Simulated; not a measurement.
# ReHg3Ru: one candidate of a structure search, part 2 of 4

Where does this trial cell of ReHg3Ru go when cell and atoms are let free?

DFT PBE, scalar-relativistic, plane waves, PAW. Earlier steps stand in the parts before.

## Step 3: Coarse relaxation

Contents of input.yaml:

```yaml
crystal:
  lattice:
    - [4.63209423, 0.0, 0.0]
    - [0.0, 4.63209423, 0.0]
    - [0.0, 0.0, 4.63209423]
  atoms:
    - { symbol: Re, position: [0.0, 0.0, 0.0] }
    - { symbol: Hg, position: [0.0, 0.5, 0.5] }
    - { symbol: Hg, position: [0.5, 0.0, 0.5] }
    - { symbol: Hg, position: [0.5, 0.5, 0.0] }
    - { symbol: Ru, position: [0.5, 0.5, 0.5] }
basis:
  ecutwfc: 420
kpoints:
  mp_grid: { grid: [4, 4, 4] }
hamiltonian:
  xc: pbe
scf:
  occupations: { method: gaussian, width: 0.1 }
  lower_state_search: "off"
output:
  forces: true
  stress: true
  eigenvalues: true
relax:
  adjacent_minimum: "off"
  f_tol: 0.04
  max_steps: 70
  cell: { stress_tol: 0.4 }
```

Run with:

```
$ dft run input.yaml --threads 1 --pin off --max-ram 2560MiB --backend cpu --events-out ev --progress --plain --runs-dir out
```

The program printed:

```text
Warning: RAYON_NUM_THREADS=1 ignored (pool sized by the plan → 1); use --threads N
Engine: dft, aarch64-unknown-linux-gnu
Pseudopotentials: kind: paw
Pseudopotential: Re, paw, valence charge 15, recommended cutoff 420 eV (normal), Re.paw
Pseudopotential: Hg, paw, valence charge 20, recommended cutoff 420 eV (normal), Hg.paw
Pseudopotential: Ru, paw, valence charge 16, recommended cutoff 420 eV (normal), Ru.paw
Functional definition: PBE
  parameter kappa = 0.804
  parameter beta = 0.06672455060314922
  exchange = pbe_x(kappa = kappa, mu = beta*pi^2/3)
  correlation = pbe_c(beta = beta)
Crystal: 5 atoms, lattice volume = 99.388 Å³
Basis set: ecut = 420 eV, 1935 PW (Γ), exchange–correlation on 64×64×64 points (8 copies of the dense FFT grid, shifted against one another)
Bands: 55, of which v1, the nominal top of the filled ones, is band 46 counted from 1 (45 counted from 0)
Symmetry: 48 space group operations
Space group: Pm-3m (ITA 221), of the structure as read, at distance tolerance 4.6e-5 Å
k-points: 10 of 64
Non-local potential: Re, projectors of the file, l = 0: 3, l = 1: 2, l = 2: 2, l = 3: 1
Non-local potential: Hg, projectors of the file, l = 0: 3, l = 1: 2, l = 2: 2, l = 3: 1
Non-local potential: Ru, projectors of the file, l = 0: 3, l = 1: 2, l = 2: 2, l = 3: 1
PAW form: soft (Blöchl's): semilocal exchange-correlation on the pseudo side does not see the compensation charge
PAW one-centre angular grid: Re, 590 points (default); XC on 64 Gauss nodes
PAW one-centre angular grid: Hg, 590 points (default); XC on 64 Gauss nodes
PAW one-centre angular grid: Ru, 590 points (default); XC on 64 Gauss nodes
Initial density: superposition of atomic densities (neutral atoms: chi_scale 0, normalization atom), corrected by the library's trained network
Initial wavefunctions: pseudopotential atomic-orbital guess
Functional: x = pbe(κ = 0.804, μ = 0.2195149727645171), c = pbe(β = 0.06672455060314922)
SCF iter   1: F=—  HF=-58174.297021 eV  |F-HF|=—  |Δ(HF+E_count)|=         —  Δρ=1.80e-2  dr2=4.79e-1  ethr=1.77e-3  ⟨swp⟩=6.1  Hψ=1897  notcnv=0  defer=4
preconditioner: auto → Kerker (q_TF=auto, 2.688 Å⁻¹)  [metal: Δε(μ)=0.025 eV  Ē_g=9.019 eV  σ=0.100 eV  W_gap=0.14  n_scr=26 (ndim 8)  ℏωp=26.6 eV  f_vac=0.000  D(μ)=15.35/eV (n_scr^D=250)]
SCF iter   2: F=—  HF=-58174.281123 eV  |F-HF|=—  |Δ(HF+E_count)|=   1.59e-2  Δρ=7.27e-3  dr2=8.39e-2  ethr=5.27e-4  ⟨swp⟩=1.0  Hψ=640  notcnv=0  defer=5
SCF iter   3: F=—  HF=-58174.275133 eV  |F-HF|=—  |Δ(HF+E_count)|=   5.99e-3  Δρ=1.28e-3  dr2=1.54e-3  ethr=9.22e-5  ⟨swp⟩=1.0  Hψ=527  notcnv=0  defer=5
SCF iter   4: F=—  HF=-58174.275128 eV  |F-HF|=—  |Δ(HF+E_count)|=   5.51e-6  Δρ=3.25e-4  dr2=1.73e-4  ethr=1.70e-6  ⟨swp⟩=2.0  Hψ=838  notcnv=0  defer=5
SCF iter   5: F=—  HF=-58174.275123 eV  |F-HF|=—  |Δ(HF+E_count)|=   5.08e-6  Δρ=1.25e-4  dr2=2.90e-5  ethr=1.90e-7  ⟨swp⟩=1.4  Hψ=531  notcnv=0  defer=5
SCF iter   6: F=—  HF=-58174.275194 eV  |F-HF|=—  |Δ(HF+E_count)|=   7.10e-5  Δρ=3.57e-5  dr2=2.66e-6  ethr=3.19e-8  ⟨swp⟩=2.0  Hψ=827  notcnv=0  defer=5
SCF iter   7: F=—  HF=-58174.275193 eV  |F-HF|=—  |Δ(HF+E_count)|=   4.70e-8  Δρ=1.26e-5  dr2=3.21e-7  ethr=2.92e-9  ⟨swp⟩=1.8  Hψ=557  notcnv=0  defer=5
SCF iter   8: F=-58174.275193 eV  HF=-58174.275193 eV  |F-HF|=7.61e-9  |Δ(HF+E_count)|=  5.17e-10  Δρ=2.83e-6  dr2=1.14e-8  ethr=1.10e-10  ⟨swp⟩=8.6  Hψ=1866  notcnv=0
SCF 1 converged in 8 iterations: F = -58174.275193 eV  dr2 = 1.14e-8
relax step   1: F+E_penalty+E_count = -58174.27519348 eV  Δ(F+E_penalty+E_count) = +0.000e0 eV  max|allowed force component| = 1.143e-28 eV/Å  Δτ_max = 0.0000 Å  P = +32.246 GPa  Ω = 99.388 Å³  (8 SCF iters, dr2 threshold 1.00e-7 eV, accepted)
Crystal: 5 atoms, lattice volume = 114.643 Å³
Basis set: ecut = 420 eV, 2205 PW (Γ), exchange–correlation on 64×64×64 points (8 copies of the dense FFT grid, shifted against one another)
Initial density: handed on by an earlier stage of this run
Initial wavefunctions: those handed on with the density
iter 1 solved again at ethr=1.25e-3 eV; its pass at ethr=3.10e-3 eV (dr2=1.14e0 eV) is discarded
SCF iter   1: F=—  HF=-58176.198921 eV  |F-HF|=—  |Δ(HF+E_count)|=         —  Δρ=1.75e-2  dr2=1.14e0  ethr=1.25e-3  ⟨swp⟩=1.4  Hψ=2658  notcnv=0
preconditioner: auto → Kerker (q_TF=auto, 2.625 Å⁻¹)  [metal: Δε(μ)=0.011 eV  Ē_g=8.263 eV  σ=0.100 eV  W_gap=0.06  n_scr=32 (ndim 8)  ℏωp=24.8 eV  f_vac=0.000  D(μ)=19.06/eV (n_scr^D=304)]
SCF iter   2: F=—  HF=-58176.143028 eV  |F-HF|=—  |Δ(HF+E_count)|=   5.59e-2  Δρ=8.74e-3  dr2=3.16e-1  ethr=1.25e-3  ⟨swp⟩=1.0  Hψ=550  notcnv=0
SCF iter   3: F=—  HF=-58176.120941 eV  |F-HF|=—  |Δ(HF+E_count)|=   2.21e-2  Δρ=1.67e-3  dr2=6.24e-3  ethr=3.47e-4  ⟨swp⟩=1.0  Hψ=586  notcnv=0
SCF iter   4: F=—  HF=-58176.120840 eV  |F-HF|=—  |Δ(HF+E_count)|=   1.01e-4  Δρ=3.95e-4  dr2=1.19e-4  ethr=6.86e-6  ⟨swp⟩=1.3  Hψ=621  notcnv=0
SCF iter   5: F=—  HF=-58176.120744 eV  |F-HF|=—  |Δ(HF+E_count)|=   9.59e-5  Δρ=8.14e-5  dr2=7.12e-6  ethr=1.31e-7  ⟨swp⟩=2.3  Hψ=937  notcnv=0
SCF iter   6: F=—  HF=-58176.120747 eV  |F-HF|=—  |Δ(HF+E_count)|=   2.52e-6  Δρ=2.53e-5  dr2=1.24e-6  ethr=5.49e-10  ⟨swp⟩=8.1  Hψ=2388  notcnv=0
SCF iter   7: F=-58176.120747 eV  HF=-58176.120747 eV  |F-HF|=4.26e-8  |Δ(HF+E_count)|=   1.49e-7  Δρ=8.82e-6  dr2=7.21e-8  ethr=5.49e-10  ⟨swp⟩=3.8  Hψ=1586  notcnv=0
SCF 2 converged in 7 iterations: F = -58176.120747 eV  dr2 = 7.21e-8
relax step   2: F+E_penalty+E_count = -58176.12074664 eV  Δ(F+E_penalty+E_count) = -1.846e0 eV  max|allowed force component| = 2.724e-29 eV/Å  Δτ_max = 0.0000 Å  P = +9.658 GPa  Ω = 114.643 Å³  energy of the carried Pulay correction = -6.692e-3 eV  (7 SCF iters, dr2 threshold 5.00e-7 eV, accepted)
Crystal: 5 atoms, lattice volume = 122.677 Å³
Basis set: ecut = 420 eV, 2373 PW (Γ), exchange–correlation on 64×64×64 points (8 copies of the dense FFT grid, shifted against one another)
iter 1 solved again at ethr=3.67e-4 eV; its pass at ethr=3.10e-3 eV (dr2=3.34e-1 eV) is discarded
SCF iter   1: F=—  HF=-58176.442427 eV  |F-HF|=—  |Δ(HF+E_count)|=         —  Δρ=9.28e-3  dr2=3.36e-1  ethr=3.67e-4  ⟨swp⟩=1.6  Hψ=2301  notcnv=0
preconditioner: auto → Kerker (q_TF=auto, 2.596 Å⁻¹)  [metal: Δε(μ)=0.025 eV  Ē_g=7.846 eV  σ=0.100 eV  W_gap=0.14  n_scr=32 (ndim 8)  ℏωp=23.9 eV  f_vac=0.003  D(μ)=20.34/eV (n_scr^D=340)]
SCF iter   2: F=—  HF=-58176.431012 eV  |F-HF|=—  |Δ(HF+E_count)|=   1.14e-2  Δρ=4.55e-3  dr2=8.92e-2  ethr=3.67e-4  ⟨swp⟩=1.0  Hψ=550  notcnv=0
SCF iter   3: F=—  HF=-58176.426492 eV  |F-HF|=—  |Δ(HF+E_count)|=   4.52e-3  Δρ=8.89e-4  dr2=1.95e-3  ethr=9.81e-5  ⟨swp⟩=1.0  Hψ=550  notcnv=0
SCF iter   4: F=—  HF=-58176.426549 eV  |F-HF|=—  |Δ(HF+E_count)|=   5.71e-5  Δρ=1.94e-4  dr2=5.26e-5  ethr=2.15e-6  ⟨swp⟩=1.6  Hψ=564  notcnv=0
SCF iter   5: F=—  HF=-58176.426286 eV  |F-HF|=—  |Δ(HF+E_count)|=   2.63e-4  Δρ=4.59e-5  dr2=2.94e-6  ethr=5.78e-8  ⟨swp⟩=1.8  Hψ=771  notcnv=0
SCF iter   6: F=-58176.426286 eV  HF=-58176.426286 eV  |F-HF|=3.61e-8  |Δ(HF+E_count)|=   5.48e-7  Δρ=1.15e-5  dr2=1.50e-7  ethr=5.49e-10  ⟨swp⟩=5.5  Hψ=2204  notcnv=0
SCF 3 converged in 6 iterations: F = -58176.426286 eV  dr2 = 1.50e-7
relax step   3: F+E_penalty+E_count = -58176.42628618 eV  Δ(F+E_penalty+E_count) = -3.055e-1 eV  max|allowed force component| = 2.456e-29 eV/Å  Δτ_max = 0.0000 Å  P = +3.052 GPa  Ω = 122.677 Å³  energy of the carried Pulay correction = -9.850e-3 eV  (6 SCF iters, dr2 threshold 5.00e-7 eV, accepted)
Crystal: 5 atoms, lattice volume = 126.781 Å³
Basis set: ecut = 420 eV, 2517 PW (Γ), exchange–correlation on 64×64×64 points (8 copies of the dense FFT grid, shifted against one another)
iter 1 solved again at ethr=9.90e-5 eV; its pass at ethr=3.10e-3 eV (dr2=9.01e-2 eV) is discarded
SCF iter   1: F=—  HF=-58176.473245 eV  |F-HF|=—  |Δ(HF+E_count)|=         —  Δρ=4.87e-3  dr2=9.50e-2  ethr=9.90e-5  ⟨swp⟩=1.1  Hψ=2239  notcnv=0
preconditioner: auto → Kerker (q_TF=auto, 2.582 Å⁻¹)  [metal: Δε(μ)=0.015 eV  Ē_g=7.646 eV  σ=0.100 eV  W_gap=0.09  n_scr=32 (ndim 8)  ℏωp=23.6 eV  f_vac=0.006  D(μ)=21.10/eV (n_scr^D=364)]
SCF iter   2: F=—  HF=-58176.470479 eV  |F-HF|=—  |Δ(HF+E_count)|=   2.77e-3  Δρ=2.37e-3  dr2=2.45e-2  ethr=9.90e-5  ⟨swp⟩=1.0  Hψ=550  notcnv=0
SCF iter   3: F=—  HF=-58176.469427 eV  |F-HF|=—  |Δ(HF+E_count)|=   1.05e-3  Δρ=4.60e-4  dr2=5.34e-4  ethr=2.69e-5  ⟨swp⟩=1.0  Hψ=550  notcnv=0
SCF iter   4: F=—  HF=-58176.469436 eV  |F-HF|=—  |Δ(HF+E_count)|=   9.16e-6  Δρ=9.43e-5  dr2=1.36e-5  ethr=5.87e-7  ⟨swp⟩=2.0  Hψ=710  notcnv=0
SCF iter   5: F=—  HF=-58176.469189 eV  |F-HF|=—  |Δ(HF+E_count)|=   2.47e-4  Δρ=2.54e-5  dr2=1.20e-6  ethr=1.49e-8  ⟨swp⟩=1.4  Hψ=558  notcnv=0
SCF iter   6: F=-58176.469189 eV  HF=-58176.469189 eV  |F-HF|=3.32e-8  |Δ(HF+E_count)|=   1.06e-7  Δρ=6.00e-6  dr2=6.62e-8  ethr=5.49e-10  ⟨swp⟩=4.8  Hψ=1673  notcnv=0
SCF 4 converged in 6 iterations: F = -58176.469189 eV  dr2 = 6.62e-8
relax step   4: F+E_penalty+E_count = -58176.46918915 eV  Δ(F+E_penalty+E_count) = -4.290e-2 eV  max|allowed force component| = 1.757e-29 eV/Å  Δτ_max = 0.0000 Å  P = +0.494 GPa  Ω = 126.781 Å³  energy of the carried Pulay correction = -1.138e-2 eV  (6 SCF iters, dr2 threshold 5.00e-7 eV, accepted)
Crystal: 5 atoms, lattice volume = 127.665 Å³
iter 1 solved again at ethr=4.61e-6 eV; its pass at ethr=3.10e-3 eV (dr2=4.20e-3 eV) is discarded
SCF iter   1: F=—  HF=-58176.470682 eV  |F-HF|=—  |Δ(HF+E_count)|=         —  Δρ=1.05e-3  dr2=4.35e-3  ethr=4.61e-6  ⟨swp⟩=2.1  Hψ=2109  notcnv=0
preconditioner: auto → Kerker (q_TF=auto, 2.579 Å⁻¹)  [metal: Δε(μ)=0.031 eV  Ē_g=7.610 eV  σ=0.100 eV  W_gap=0.17  n_scr=32 (ndim 8)  ℏωp=23.5 eV  f_vac=0.006  D(μ)=21.21/eV (n_scr^D=364)]
SCF iter   2: F=—  HF=-58176.470574 eV  |F-HF|=—  |Δ(HF+E_count)|=   1.08e-4  Δρ=5.06e-4  dr2=1.10e-3  ethr=4.61e-6  ⟨swp⟩=1.0  Hψ=550  notcnv=0
SCF iter   3: F=—  HF=-58176.470526 eV  |F-HF|=—  |Δ(HF+E_count)|=   4.74e-5  Δρ=9.59e-5  dr2=2.23e-5  ethr=1.21e-6  ⟨swp⟩=1.0  Hψ=550  notcnv=0
SCF iter   4: F=—  HF=-58176.470223 eV  |F-HF|=—  |Δ(HF+E_count)|=   3.03e-4  Δρ=1.72e-5  dr2=2.56e-7  ethr=5.49e-10  ⟨swp⟩=3.4  Hψ=2067  notcnv=0
iter 5 did not close the SCF: its close was put off for the readings that it lacked (scf_convergence_deferred on its scf_iter line)
SCF iter   5: F=-58176.470223 eV  HF=-58176.470223 eV  |F-HF|=5.01e-9  |Δ(HF+E_count)|=   2.38e-8  Δρ=4.41e-6  dr2=2.21e-8  ethr=2.81e-10  ⟨swp⟩=2.0  Hψ=865  notcnv=0
SCF iter   6: F=-58176.470223 eV  HF=-58176.470223 eV  |F-HF|=1.67e-9  |Δ(HF+E_count)|=   2.53e-9  Δρ=1.45e-6  dr2=3.43e-9  ethr=2.43e-11  ⟨swp⟩=2.0  Hψ=1679  notcnv=0
SCF 5 converged in 6 iterations: F = -58176.470223 eV  dr2 = 3.43e-9
relax step   5: F+E_penalty+E_count = -58176.47022282 eV  Δ(F+E_penalty+E_count) = -1.034e-3 eV  max|allowed force component| = 2.246e-29 eV/Å  Δτ_max = 0.0000 Å  P = +0.000 GPa  Ω = 127.665 Å³  energy of the carried Pulay correction = -1.170e-2 eV  (6 SCF iters, dr2 threshold 5.00e-7 eV, accepted)
Basis set: ecut = 420 eV, 2517 PW (Γ), exchange–correlation on 72×72×72 points (8 copies of the dense FFT grid, shifted against one another)
Initial wavefunctions: pseudopotential atomic-orbital guess (no wavefunctions were taken with the density)
iter 1 solved again at ethr=6.31e-7 eV; its pass at ethr=3.10e-3 eV (dr2=5.74e-4 eV) is discarded
SCF iter   1: F=—  HF=-58176.479345 eV  |F-HF|=—  |Δ(HF+E_count)|=         —  Δρ=1.22e-3  dr2=9.73e-5  ethr=6.31e-7  ⟨swp⟩=3.0  Hψ=3116  notcnv=0
preconditioner: auto → Kerker (q_TF=auto, 2.579 Å⁻¹)  [metal: Δε(μ)=0.029 eV  Ē_g=7.603 eV  σ=0.100 eV  W_gap=0.16  n_scr=32 (ndim 8)  ℏωp=23.5 eV  f_vac=0.007  D(μ)=21.20/eV (n_scr^D=364)]
SCF iter   2: F=—  HF=-58176.488525 eV  |F-HF|=—  |Δ(HF+E_count)|=   9.18e-3  Δρ=6.21e-4  dr2=2.45e-5  ethr=1.07e-7  ⟨swp⟩=2.0  Hψ=742  notcnv=0
SCF iter   3: F=—  HF=-58176.491390 eV  |F-HF|=—  |Δ(HF+E_count)|=   2.86e-3  Δρ=1.91e-4  dr2=8.67e-6  ethr=2.69e-8  ⟨swp⟩=2.0  Hψ=677  notcnv=0
SCF iter   4: F=—  HF=-58176.491634 eV  |F-HF|=—  |Δ(HF+E_count)|=   2.44e-4  Δρ=9.92e-6  dr2=2.53e-7  ethr=9.53e-9  ⟨swp⟩=2.0  Hψ=651  notcnv=0
SCF iter   5: F=—  HF=-58176.491645 eV  |F-HF|=—  |Δ(HF+E_count)|=   1.12e-5  Δρ=3.54e-6  dr2=3.52e-8  ethr=2.78e-10  ⟨swp⟩=2.1  Hψ=822  notcnv=0
SCF iter   6: F=-58176.491645 eV  HF=-58176.491645 eV  |F-HF|=4.80e-10  |Δ(HF+E_count)|=   5.01e-9  Δρ=9.60e-7  dr2=1.51e-9  ethr=3.52e-12  ⟨swp⟩=3.3  Hψ=2158  notcnv=0
SCF 6 converged in 6 iterations: F = -58176.491645 eV  dr2 = 1.51e-9
relax step   6: F+E_penalty+E_count = -58176.49164498 eV  Δ(F+E_penalty+E_count) = -2.142e-2 eV  max|allowed force component| = 7.994e-30 eV/Å  Δτ_max = 0.0000 Å  P = +0.333 GPa  Ω = 127.665 Å³  stress off target by 3.33e-1 GPa  SCF on the basis re-selected at this cell (its energy is not comparable with the rows above)  (6 SCF iters)
basis re-selected at this cell: Δ(F+E_penalty+E_count) = -2.142e-2 eV, ΔP = +0.332 GPa vs the last step (what re-selecting the basis moved, of the pressure what is left beyond the Pulay correction that the steps carried, after the strain that the cell walked since its last selection, with what the two solves' SCF thresholds leave and, on support functions, any second-order correction that the steps lacked; it is no measure of the basis error at this ecutwfc). The dense FFT grid was sized anew with the basis: this SCF ran on 36×36×36 points, the steps before it on 32×32×32, so part of this shift can come from that change (see relax.cell in the input reference). This SCF's stress stands 3.33e-1 GPa from its target on what of the cell is left free (relax.cell.stress_tol is 4.00e-1 GPa) and its largest allowed force component is 7.99e-30 eV/Å (relax.f_tol is 4.00e-2 eV/Å): within both
SCF converged after 6 iterations
Free energy (F): -58176.491645 eV
Harris-Foulkes:  -58176.491645 eV  (|F-HF|=4.80e-10)
Internal energy: -58176.385667 eV  (E = F + TS)
E sigma→0 (E₀):  -58176.438656 eV
Entropy (-TS):   -0.105978 eV (-21.196 meV/atom)
Fermi energy:    12.185572 eV
--- Per-component energies (eV) ---
  E_band       = -1742.529986
  E_kinetic    = 2860.355112
  E_local      = -12433.399058  (includes V_loc(G=0)·N_el)
  E_nonlocal   = 620.482467
  E_hartree    = 5110.448178
  E_xc         = -1246.117537
  E_vxc        = -1317.544614  (∫ρ·V_xc dr)
  E_paw        = -41956.299844  (= ΣΔE_a)
  E_vpaw       = -1693.320177  (= ΣTr[D̂ρ^β])
  E_aug_tail   = 0.002577  (compensation charges beyond the density's cutoff)
  E_ewald      = -11131.857563
  E_smearing   = -0.105978  (= −TS)
  E_closure    = -0.000000  (closes the sum)
  Σ components = -58176.491645   (vs F -58176.491645, Δ=0.00e0)
--- Forces (eV/Å), atoms counted from 1 ---
  atom   1  Re    -0.00000000    -0.00000000    -0.00000000
  atom   2  Hg    -0.00000000     0.00000000    -0.00000000
  atom   3  Hg    -0.00000000    -0.00000000     0.00000000
  atom   4  Hg    -0.00000000    -0.00000000     0.00000000
  atom   5  Ru     0.00000000    -0.00000000    -0.00000000
  max |Σ_I F_I| component: 1.89e-29 eV/Å
--- Stress (GPa, compression-positive) ---
        0.332520       0.000000       0.000000
        0.000000       0.332520      -0.000000
        0.000000      -0.000000       0.332520
  P = ⅓ Tr σ = 0.3325 GPa (3.325 kbar)
--- Band table (eV; the first three rows and the last of 10) ---
  k-point 0: bands = ["-102.2232", "-102.2230", "-102.2230", "-67.4597", "-59.4168", "-50.7988", "-50.7988", "-50.7988", "-50.6065", "-50.6065", "-50.6065", "-50.6059", "-50.6059", "-50.6059", "-29.5175", "-29.5175", "-29.5175", "-29.3234", "-29.3234", "-29.3234", "4.1442", "4.6911", "4.6911", "4.8709", "4.8709", "4.8709", "5.5357", "5.7263", "5.7263", "6.0734", "6.0734", "6.0734", "6.3384", "6.3384", "6.3384", "6.4850", "9.3041", "9.3041", "12.1517", "12.1517", "12.1517", "12.2821", "12.2821", "12.3587", "12.3587", "12.3587", "12.4959", "12.4959", "12.4959", "13.5881", "16.2316", "16.2316", "18.0456", "18.0456", "18.0456"]
  k-point 1: bands = ["-102.2232", "-102.2231", "-102.2230", "-67.4597", "-59.4173", "-50.7988", "-50.7988", "-50.7971", "-50.6065", "-50.6064", "-50.6064", "-50.6060", "-50.6060", "-50.6059", "-29.5256", "-29.5176", "-29.5176", "-29.3235", "-29.3233", "-29.3233", "4.3223", "4.6980", "4.8945", "5.0386", "5.0650", "5.0650", "5.7323", "5.8392", "5.8536", "6.0482", "6.0662", "6.0662", "6.1481", "6.1481", "6.3385", "6.4085", "8.6050", "9.3937", "11.2294", "11.6277", "11.6277", "11.8851", "11.8851", "11.9419", "12.1614", "12.1839", "12.3231", "13.7519", "13.7519", "13.8530", "16.1682", "17.1479", "17.3905", "17.3905", "17.8837"]
  k-point 2: bands = ["-102.2232", "-102.2231", "-102.2230", "-67.4597", "-59.4178", "-50.7988", "-50.7988", "-50.7954", "-50.6065", "-50.6062", "-50.6062", "-50.6062", "-50.6062", "-50.6059", "-29.5338", "-29.5178", "-29.5178", "-29.3236", "-29.3233", "-29.3233", "4.4068", "4.7048", "4.9192", "5.4276", "5.4276", "5.5574", "5.7445", "5.7445", "5.7715", "6.0102", "6.0218", "6.1028", "6.1028", "6.2750", "6.3386", "6.8035", "7.1581", "9.5095", "10.6536", "11.4755", "11.4755", "11.5419", "11.5419", "11.5848", "11.9709", "12.1782", "12.2806", "13.3188", "15.0666", "15.0666", "16.0362", "16.0362", "16.1153", "17.4871", "17.7762"]
  k-point 9: bands = ["-102.2231", "-102.2231", "-102.2231", "-67.4597", "-59.4197", "-50.7962", "-50.7950", "-50.7950", "-50.6086", "-50.6086", "-50.6086", "-50.6039", "-50.6039", "-50.6039", "-29.5344", "-29.5344", "-29.5344", "-29.3235", "-29.3235", "-29.3235", "5.2006", "5.2006", "5.2006", "5.5285", "5.7200", "5.7200", "5.7200", "5.7248", "5.7248", "5.7248", "6.2041", "6.2041", "6.3838", "6.3838", "6.3838", "9.1333", "9.1333", "9.1333", "9.9988", "9.9988", "9.9988", "10.1351", "10.4560", "10.4560", "12.2705", "12.2756", "12.2756", "12.9168", "12.9168", "12.9168", "13.5079", "13.5079", "13.5079", "22.1834", "22.1834"]
--- Relaxed structure (5 steps of the walk, 5 accepted, 1 SCFs on fresh bases) ---
  F+E_penalty+E_count = -58176.49164498 eV   max|allowed force component| = 7.994e-30 eV/Å   (the final SCF, on the basis selected at the relaxed cell)
  cell:  # Å, volume = 127.6653 Å³
    - [5.035288004134029, -1.9359608295142517e-34, 1.5728427879162425e-33]
    - [-1.220758719957951e-33, 5.035288004134029, 0.0]
    - [5.456801509097168e-34, 0.0, 5.035288004134029]
  atoms:
    - { symbol: Re, position: [1.5369766601146175e-35, -4.506985098592993e-37, 6.929658770654439e-37] }
    - { symbol: Hg, position: [-5.527485628535e-36, 0.5, 0.5] }
    - { symbol: Hg, position: [0.5, 1.335854141898e-36, 0.5] }
    - { symbol: Hg, position: [0.5, 0.5, -1.7324146926715785e-37] }
    - { symbol: Ru, position: [0.5, 0.5, 0.5] }
```

Run time: 24 s. Hardware: 1 thread of Arm Neoverse V1, shared host; peak memory 0.42 GiB.

Relaxation path:

```
step  energy from step 1 (eV/cell)  largest force component (eV/Å)  pressure (GPa)  volume (Å³)
   1                        0.0000                          0.0000           32.25        99.39
   2                       -1.8456                          0.0000            9.66       114.64
   3                       -2.1511                          0.0000            3.05       122.68
   4                       -2.1940                          0.0000            0.49       126.78
   5                       -2.1950                          0.0000            0.00       127.67
   6                       -2.2165                          0.0000            0.33       127.67
```

Step 1 is the start. Step 6 repeats the geometry before it on a plane-wave basis chosen anew for that cell, so its energy need not be comparable with the rows above.

|  | before | after | change |
| --- | --- | --- | --- |
| a (Å) | 4.632 | 5.035 | +8.7 % |
| b (Å) | 4.632 | 5.035 | +8.7 % |
| c (Å) | 4.632 | 5.035 | +8.7 % |
| volume (Å³/atom) | 19.88 | 25.53 | +28.5 % |
| shortest distance (Å) | 2.316 | 2.518 | +8.7 % |
| space group (0.01 Å) | Pm-3m | Pm-3m | same |

Forces and stress were held to the start's 48 operations: a distortion of lower symmetry was not tested.

(Continued in part 3 of 4.)
